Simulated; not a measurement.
# ScF3: a trial structure relaxed, part 2 of 2

Aim: relax ScF3 from this start, LaBr3 type (P6_3/m, No. 176), and see where it ends.

DFT PBE, scalar-relativistic, plane waves, PAW. The steps go on from the part before.

## Step 4: Rough relaxation on the coarse mesh

Input file input.yaml:

```yaml
crystal:
  lattice:
    - [5.6226067364, 0.0, 0.0]
    - [-2.8113033682, 4.8693202692, 0.0]
    - [0.0, 0.0, 3.3225060602]
  atoms:
    - { symbol: Sc, position: [0.3333333333, 0.6666666667, 0.25] }
    - { symbol: Sc, position: [0.6666666667, 0.3333333333, 0.75] }
    - { symbol: F, position: [0.4017525216, 0.3166941602, 0.25] }
    - { symbol: F, position: [0.0850583614, 0.4017525216, 0.75] }
    - { symbol: F, position: [0.6833058398, 0.0850583614, 0.25] }
    - { symbol: F, position: [0.5982474784, 0.6833058398, 0.75] }
    - { symbol: F, position: [0.9149416386, 0.5982474784, 0.25] }
    - { symbol: F, position: [0.3166941602, 0.9149416386, 0.75] }
basis:
  ecutwfc: 420
kpoints:
  mp_grid: { grid: [6, 6, 6] }
hamiltonian:
  xc: pbe
scf:
  occupations: { method: gaussian, width: 0.1 }
  lower_state_search: "off"
output:
  forces: true
  stress: true
  eigenvalues: true
relax:
  adjacent_minimum: "off"
  f_tol: 0.04
  max_steps: 70
  cell: { stress_tol: 0.4 }
```

Run with:

```
> dft run input.yaml --threads 1 --pin off --max-ram 2560MiB --backend cpu --events-out ev --progress --plain --runs-dir out
```

Log, shortened:

```text
Warning: RAYON_NUM_THREADS=1 ignored (pool sized by the plan → 1); use --threads N
[...]
Pseudopotentials: kind: paw
Pseudopotential: Sc, paw, valence charge 11, recommended cutoff 420 eV (normal), Sc.paw
Pseudopotential: F, paw, valence charge 7, recommended cutoff 420 eV (normal), F.paw
Functional definition: PBE
[...]
Crystal: 8 atoms, lattice volume = 90.964 Å³
Basis set: ecut = 420 eV, 1799 PW (Γ), exchange–correlation on 80×80×48 points (8 copies of the dense FFT grid, shifted against one another)
Bands: 40, of which v1, the nominal top of the filled ones, is band 32 counted from 1 (31 counted from 0)
Symmetry: 12 space group operations
Space group: P63/m (ITA 176), of the structure as read, at distance tolerance 4.5e-5 Å
k-points: 32 of 216
[...]
SCF iter   1: F=—  HF=-9135.679265 eV  |F-HF|=—  |Δ(HF+E_count)|=         —  Δρ=2.00e-3  dr2=2.03e-3  ethr=1.77e-3  ⟨swp⟩=5.2  Hψ=4853  notcnv=0
[...]
        0.000000       0.000000      -0.107268
  P = ⅓ Tr σ = -0.0137 GPa (-0.137 kbar)
--- Band table (eV; the first three rows and the last of 32) ---
[...]
--- Relaxed structure (1 steps of the walk, 1 accepted, 1 SCFs on fresh bases) ---
  F+E_penalty+E_count = -9135.68136348 eV   max|allowed force component| = 1.432e-2 eV/Å   (the final SCF, on the basis selected at the relaxed cell)
  cell:  # Å, volume = 90.9645 Å³
    - [5.622606736393121, 0.0, 0.0]
    - [-2.8113033681965605, 4.869320269205957, 0.0]
    - [0.0, 0.0, 3.3225060602]
  atoms:
    - { symbol: Sc, position: [0.3333333333333333, 0.6666666666666667, 0.25] }
    - { symbol: Sc, position: [0.6666666666666667, 0.3333333333333333, 0.75] }
    - { symbol: F, position: [0.4017525216000001, 0.3166941602, 0.25] }
    - { symbol: F, position: [0.08505836139999999, 0.4017525216, 0.75] }
    - { symbol: F, position: [0.6833058398, 0.0850583614, 0.25] }
    - { symbol: F, position: [0.5982474784, 0.6833058398, 0.75] }
    - { symbol: F, position: [0.9149416385999999, 0.5982474784, 0.25] }
    - { symbol: F, position: [0.3166941602000001, 0.9149416386, 0.75] }
```

Wall time 15 s (1 thread of Arm Neoverse V1, shared host); peak memory 0.39 GiB.

The steps of the relaxation:

```csv
step,E - E(step 1) (eV/cell),largest force component (eV/Å),pressure (GPa),volume (Å³)
1,0.0000,0.0143,-0.01,90.96
2,0.0000,0.0143,-0.01,90.96
```

Step 1 is the start. Step 2 repeats the geometry before it on a plane-wave basis chosen anew for that cell, so its energy need not be comparable with the rows above.

|  | before | after | change |
| --- | --- | --- | --- |
| a (Å) | 5.623 | 5.623 | 0.0 % |
| b (Å) | 5.623 | 5.623 | 0.0 % |
| c (Å) | 3.323 | 3.323 | 0.0 % |
| volume (Å³/atom) | 11.37 | 11.37 | 0.0 % |
| shortest distance (Å) | 2.186 | 2.186 | 0.0 % |
| space group (0.01 Å) | P6_3/m | P6_3/m | same |

Forces and stress were held to the start's 12 operations: a distortion of lower symmetry was not tested.

## Step 5: Relaxing cell and atoms

Edit input.yaml of step 4 so:

```diff
@@ -17,3 +17,3 @@
 kpoints:
-  mp_grid: { grid: [6, 6, 6] }
+  mp_grid: { grid: [6, 6, 8] }
 hamiltonian:
@@ -21,4 +21,3 @@
 scf:
-  occupations: { method: gaussian, width: 0.1 }
-  lower_state_search: "off"
+  occupations: { method: gaussian, width: 0.02 }
 output:
@@ -29,4 +28,4 @@
   adjacent_minimum: "off"
-  f_tol: 0.04
-  max_steps: 70
-  cell: { stress_tol: 0.4 }
+  f_tol: 0.01
+  max_steps: 80
+  cell: { stress_tol: 0.05 }
```

Run with:

```
> dft run input.yaml --threads 1 --pin off --max-ram 2560MiB --backend cpu --events-out ev --progress --plain --runs-dir out
```

Log, shortened:

```text
Warning: RAYON_NUM_THREADS=1 ignored (pool sized by the plan → 1); use --threads N
[...]
Pseudopotentials: kind: paw
Pseudopotential: Sc, paw, valence charge 11, recommended cutoff 420 eV (normal), Sc.paw
Pseudopotential: F, paw, valence charge 7, recommended cutoff 420 eV (normal), F.paw
Functional definition: PBE
[...]
Crystal: 8 atoms, lattice volume = 90.964 Å³
Basis set: ecut = 420 eV, 1799 PW (Γ), exchange–correlation on 80×80×48 points (8 copies of the dense FFT grid, shifted against one another)
Bands: 40, of which v1, the nominal top of the filled ones, is band 32 counted from 1 (31 counted from 0)
Symmetry: 12 space group operations
Space group: P63/m (ITA 176), of the structure as read, at distance tolerance 4.5e-5 Å
k-points: 40 of 288
[...]
SCF iter   1: F=—  HF=-9135.679071 eV  |F-HF|=—  |Δ(HF+E_count)|=         —  Δρ=2.00e-3  dr2=2.04e-3  ethr=1.77e-3  ⟨swp⟩=6.2  Hψ=6544  notcnv=0
[...]
--- Band table (eV; the first three rows and the last of 40) ---
[...]
--- Relaxed structure (2 steps of the walk, 2 accepted, 1 SCFs on fresh bases) ---
  F+E_penalty+E_count = -9135.68129198 eV   max|allowed force component| = 4.027e-3 eV/Å   (the final SCF, on the basis selected at the relaxed cell)
  cell:  # Å, volume = 91.0390 Å³
    - [5.626560055574202, -7.309945794580736e-20, 0.0]
    - [-2.813280027787101, 4.872743944046041, 0.0]
    - [0.0, 0.0, 3.3205570287004775]
  atoms:
    - { symbol: Sc, position: [0.3333333333333333, 0.6666666666666667, 0.25] }
    - { symbol: Sc, position: [0.6666666666666667, 0.3333333333333333, 0.75] }
    - { symbol: F, position: [0.4019332443620218, 0.31714193449285427, 0.25] }
    - { symbol: F, position: [0.08479130986916751, 0.4019332443620218, 0.75] }
    - { symbol: F, position: [0.6828580655071458, 0.0847913098691675, 0.25] }
    - { symbol: F, position: [0.5980667556379782, 0.6828580655071458, 0.75] }
    - { symbol: F, position: [0.9152086901308325, 0.5980667556379783, 0.25] }
    - { symbol: F, position: [0.31714193449285444, 0.9152086901308327, 0.75] }
```

It took 28 s on 1 thread of Arm Neoverse V1, shared host; peak memory 0.41 GiB.

Relaxation path:

| step | energy from step 1 (eV/cell) | largest force component (eV/Å) | pressure (GPa) | volume (Å³) |
| --- | --- | --- | --- | --- |
| 1 | 0.0000 | 0.0143 | -0.01 | 90.96 |
| 2 | 0.0003 | 0.0040 | -0.02 | 91.04 |
| 3 | -0.0001 | 0.0040 | -0.01 | 91.04 |

Step 1 is the start. Step 3 repeats the geometry before it on a plane-wave basis chosen anew for that cell, so its energy need not be comparable with the rows above.

|  | before | after | change |
| --- | --- | --- | --- |
| a (Å) | 5.623 | 5.627 | +0.1 % |
| b (Å) | 5.623 | 5.627 | +0.1 % |
| c (Å) | 3.323 | 3.321 | -0.1 % |
| volume (Å³/atom) | 11.37 | 11.38 | +0.1 % |
| shortest distance (Å) | 2.186 | 2.185 | 0.0 % |
| space group (0.01 Å) | P6_3/m | P6_3/m | same |

The run keeps the 12 symmetry operations of the start, so it could not have lowered the symmetry.

## Step 6: Results

The summary covers parts 1 to 2. Changes of volume or cell count from the first structure of part 1.

Formation energies count from the elements, computed with the same settings in runs not shown here.

| quantity | value |
| --- | --- |
| cell | a = 5.627 Å, b = 5.627 Å, c = 3.321 Å, α = 90.00°, β = 90.00°, γ = 120.00° |
| space group | P6_3/m (No. 176) |
| volume | 11.38 Å³/atom |
| gap on the mesh | 5.98 eV |
| formation energy from the elements | -3.812 eV/atom |

The space group stayed P6_3/m, and from the first guess the volume went from 16.48 to 11.38 Å³/atom. With -3.81 eV/atom it lies under the elements, which doesn't yet make it stable against other compounds of them.

The gaps are Kohn-Sham values of a semilocal functional, not quasiparticle or optical gaps. Such gaps usually fall short of the measured ones.
